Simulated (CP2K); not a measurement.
# C2H7BOS (SMILES CC(S)BO) at GFN2-xTB

What is the vertical electron affinity of C2H7BOS at GFN2-xTB? 

Program for the calculation: CP2K 2026.2.

2 further runs of the same task are left out: 2 set aside as unsound or not needed.

## Step 1: Starting point

C2H7BOS: 12 atoms, total charge 0, spin state singlet. SMILES: `CC(S)BO`. The shape comes from a force field and isn't a relaxed structure. This is one conformer, not always the lowest.

Bond lengths: C1–C2 1.472 Å, C2–S3 1.802 Å, C2–B4 1.579 Å, B4–O5 1.480 Å, C1–H6 1.108 Å, C1–H7 1.159 Å, C1–H8 1.082 Å, C2–H9 1.123 Å, S3–H10 1.422 Å, B4–H11 1.187 Å, O5–H12 0.978 Å. Some angles: C1–C2–S3 109.7°, C1–C2–B4 114.7°, S3–C2–B4 106.8°, C2–B4–O5 121.6°, C1–C2–H9 106.1°, S3–C2–H9 108.4°, B4–C2–H9 111.0°, C2–C1–H6 114.4°, C2–C1–H7 110.5°, C2–C1–H8 112.8°.

## Step 2: A single-point energy at GFN2-xTB

Input file molecule.pdb:

```
HETATM    1 C    MOL A   1      -0.743   0.490   1.053  1.00  0.00           C
HETATM    2 C    MOL A   1       0.382  -0.214   0.417  1.00  0.00           C
HETATM    3 S    MOL A   1       1.799   0.892   0.297  1.00  0.00           S
HETATM    4 B    MOL A   1       0.089  -0.742  -1.042  1.00  0.00           B
HETATM    5 O    MOL A   1      -0.344   0.170  -2.124  1.00  0.00           O
HETATM    6 H    MOL A   1      -0.521   0.891   2.062  1.00  0.00           H
HETATM    7 H    MOL A   1      -1.037   1.427   0.437  1.00  0.00           H
HETATM    8 H    MOL A   1      -1.636  -0.117   1.116  1.00  0.00           H
HETATM    9 H    MOL A   1       0.649  -1.060   1.106  1.00  0.00           H
HETATM   10 H    MOL A   1       2.709  -0.152  -0.025  1.00  0.00           H
HETATM   11 H    MOL A   1       0.041  -1.912  -1.238  1.00  0.00           H
HETATM   12 H    MOL A   1      -1.312   0.269  -2.027  1.00  0.00           H
END
```

Input file gas.inp:

```
&GLOBAL
  PROJECT gas
  RUN_TYPE ENERGY
  PRINT_LEVEL MEDIUM
&END

&FORCE_EVAL
  METHOD QUICKSTEP
  &DFT
    CHARGE 0
    MULTIPLICITY 1
    &QS
      METHOD XTB
      EPS_DEFAULT 1.0E-10
      &XTB
        GFN_TYPE TBLITE
        &TBLITE
          METHOD GFN2
        &END
        CHECK_ATOMIC_CHARGES F
      &END
    &END
    # cluster boundary conditions
    &POISSON
      PERIODIC NONE
      POISSON_SOLVER ANALYTIC
    &END
    &SCF
      SCF_GUESS ATOMIC
      EPS_SCF 1.0E-07
      MAX_SCF 150
      ADDED_MOS 2
      &DIAGONALIZATION
        ALGORITHM STANDARD
      &END
      &MIXING
        METHOD DIRECT_P_MIXING
        ALPHA 0.4
      &END
    &END
    # extra output
    &PRINT
      &MOMENTS
        PERIODIC F
        REFERENCE COM
        MAX_MOMENT 1
      &END
      &MO ON
        ENERGIES T
        OCCUPATION_NUMBERS T
        NDIGITS 6
        &EACH
          QS_SCF 0
        &END
        ADD_LAST NUMERIC
      &END
      &HIRSHFELD OFF
      &END
    &END
  &END
  &SUBSYS
    &CELL
      ABC [angstrom] 14.3 13.3 14.2
      PERIODIC NONE
    &END
    &TOPOLOGY
      COORD_FILE_NAME molecule.pdb
      COORD_FILE_FORMAT PDB
      CONN_FILE_FORMAT OFF
      &CENTER_COORDINATES
      &END
    &END
  &END
&END
```

Started as:

```bash
$ OMP_NUM_THREADS=1 cp2k.psmp -i gas.inp -o gas.out
```

Standard output:

```text
CP2K| version string:                                       CP2K version 2026.2
[...]
 GLOBAL| Method name                                                        CP2K
[...]
 GLOBAL| Run type                                                         ENERGY
[...]
                             - Atoms:                                         12
[...]
                             - Spherical basis functions:                     32
[...]
 Number of electrons:                                                         30
[...]
  *** SCF run converged in    18 steps ***
[...]
  Fermi energy:                                                -0.30073814399742
[...]
 TB_DIPOLE| Moment [Debye]         -1.39235507      -1.37355079       0.92859034
 TB_DIPOLE| Derivative [a.u.]       0.00000000       0.00000000       0.00000000
[...]
 ENERGY| Total FORCE_EVAL ( QS ) energy [hartree]            -16.380081271971132
[...]
```

Run time: 1.2 s. Hardware: 1 thread of Intel Xeon Platinum 8259CL at 2.50GHz (Skylake/Cascade Lake), shared host; peak memory 0.19 GiB.

## Step 3: The doublet anion, same level

molecule.pdb is that of step 2.

Input file qs.inp:

```
&GLOBAL
   PROJECT_NAME qs
   RUN_TYPE ENERGY
   PRINT_LEVEL MEDIUM
&END GLOBAL

&FORCE_EVAL
   METHOD QS
   &DFT
      CHARGE -1
      MULTIPLICITY 2
      UNRESTRICTED_KOHN_SHAM T
      &QS
         METHOD XTB
         EPS_DEFAULT 1.0E-10
         &XTB
            GFN_TYPE TBLITE
            &TBLITE
               METHOD GFN2
            &END TBLITE
            CHECK_ATOMIC_CHARGES F
         &END XTB
      &END QS
      &POISSON
         PERIODIC NONE
         POISSON_SOLVER ANALYTIC
      &END POISSON
      &SCF
         SCF_GUESS ATOMIC
         EPS_SCF 1.0E-07
         MAX_SCF 150
         ADDED_MOS 4
         &DIAGONALIZATION
            ALGORITHM STANDARD
         &END DIAGONALIZATION
         &MIXING
            METHOD DIRECT_P_MIXING
            ALPHA 0.4
         &END MIXING
         &SMEAR ON
            METHOD FERMI_DIRAC
            ELECTRONIC_TEMPERATURE [K] 300
         &END SMEAR
      &END SCF
      &PRINT
         &MOMENTS
            PERIODIC F
            REFERENCE COM
            MAX_MOMENT 1
         &END MOMENTS
         &MO ON
            ENERGIES T
            OCCUPATION_NUMBERS T
            NDIGITS 6
            &EACH
               QS_SCF 0
            &END EACH
            ADD_LAST NUMERIC
         &END MO
         &HIRSHFELD OFF
         &END HIRSHFELD
      &END PRINT
   &END DFT
   &SUBSYS
      &CELL
         ABC [angstrom] 14.3 13.3 14.2
         PERIODIC NONE
      &END CELL
      &TOPOLOGY
         COORD_FILE_NAME molecule.pdb
         COORD_FILE_FORMAT PDB
         CONN_FILE_FORMAT OFF
         &CENTER_COORDINATES
         &END CENTER_COORDINATES
      &END TOPOLOGY
   &END SUBSYS
&END FORCE_EVAL
```

Started as:

```bash
$ OMP_NUM_THREADS=1 cp2k.psmp -i qs.inp > qs.out 2>&1
```

Standard output:

```text
CP2K| version string:                                       CP2K version 2026.2
[...]
 GLOBAL| Method name                                                        CP2K
[...]
 GLOBAL| Run type                                                         ENERGY
[...]
                             - Atoms:                                         12
[...]
                             - Spherical basis functions:                     32
[...]
 Number of electrons:                                                         16
[...]
  *** SCF run converged in    20 steps ***
[...]
  Fermi energy:                                                -0.01898557489702
[...]
 TB_DIPOLE| Moment [Debye]         -1.53247113       0.29769466       1.46927941
 TB_DIPOLE| Derivative [a.u.]       0.00000000       0.00000000       0.00000000
[...]
 ENERGY| Total FORCE_EVAL ( QS ) energy [hartree]            -16.521070147151345
[...]
```

It took 1.6 s on 1 thread of Intel Xeon Platinum 8259CL at 2.50GHz (Skylake/Cascade Lake), shared host; peak memory 0.19 GiB.

## Step 4: What came out

Level: GFN2-xTB.

| quantity | value |
| --- | --- |
| singlet C2H7BOS: total energy | -16.38008 Eh |
| singlet C2H7BOS: dipole moment (from atomic charges alone) | 2.17 D |
| singlet C2H7BOS: HOMO energy | -9.85 eV |
| singlet C2H7BOS: LUMO energy | -7.29 eV |
| singlet C2H7BOS: HOMO–LUMO gap | 2.56 eV |
| doublet anion: total energy | -16.52107 Eh |
| doublet anion: HOMO energy (highest over α and β) | -0.71 eV |
| doublet anion: LUMO energy (lowest over α and β) | -0.32 eV |
| vertical electron affinity (to the doublet anion) | 3.837 eV |

At fixed nuclei the extra electron is bound by 3.84 eV (370 kJ/mol). A minimal valence basis can't be trusted even for the sign of an electron affinity. No empirical shift is applied, and without it xTB methods put this difference several eV too high. The dipole (singlet C2H7BOS) comes from point charges on the atoms alone, without atomic dipoles, so it is partial.
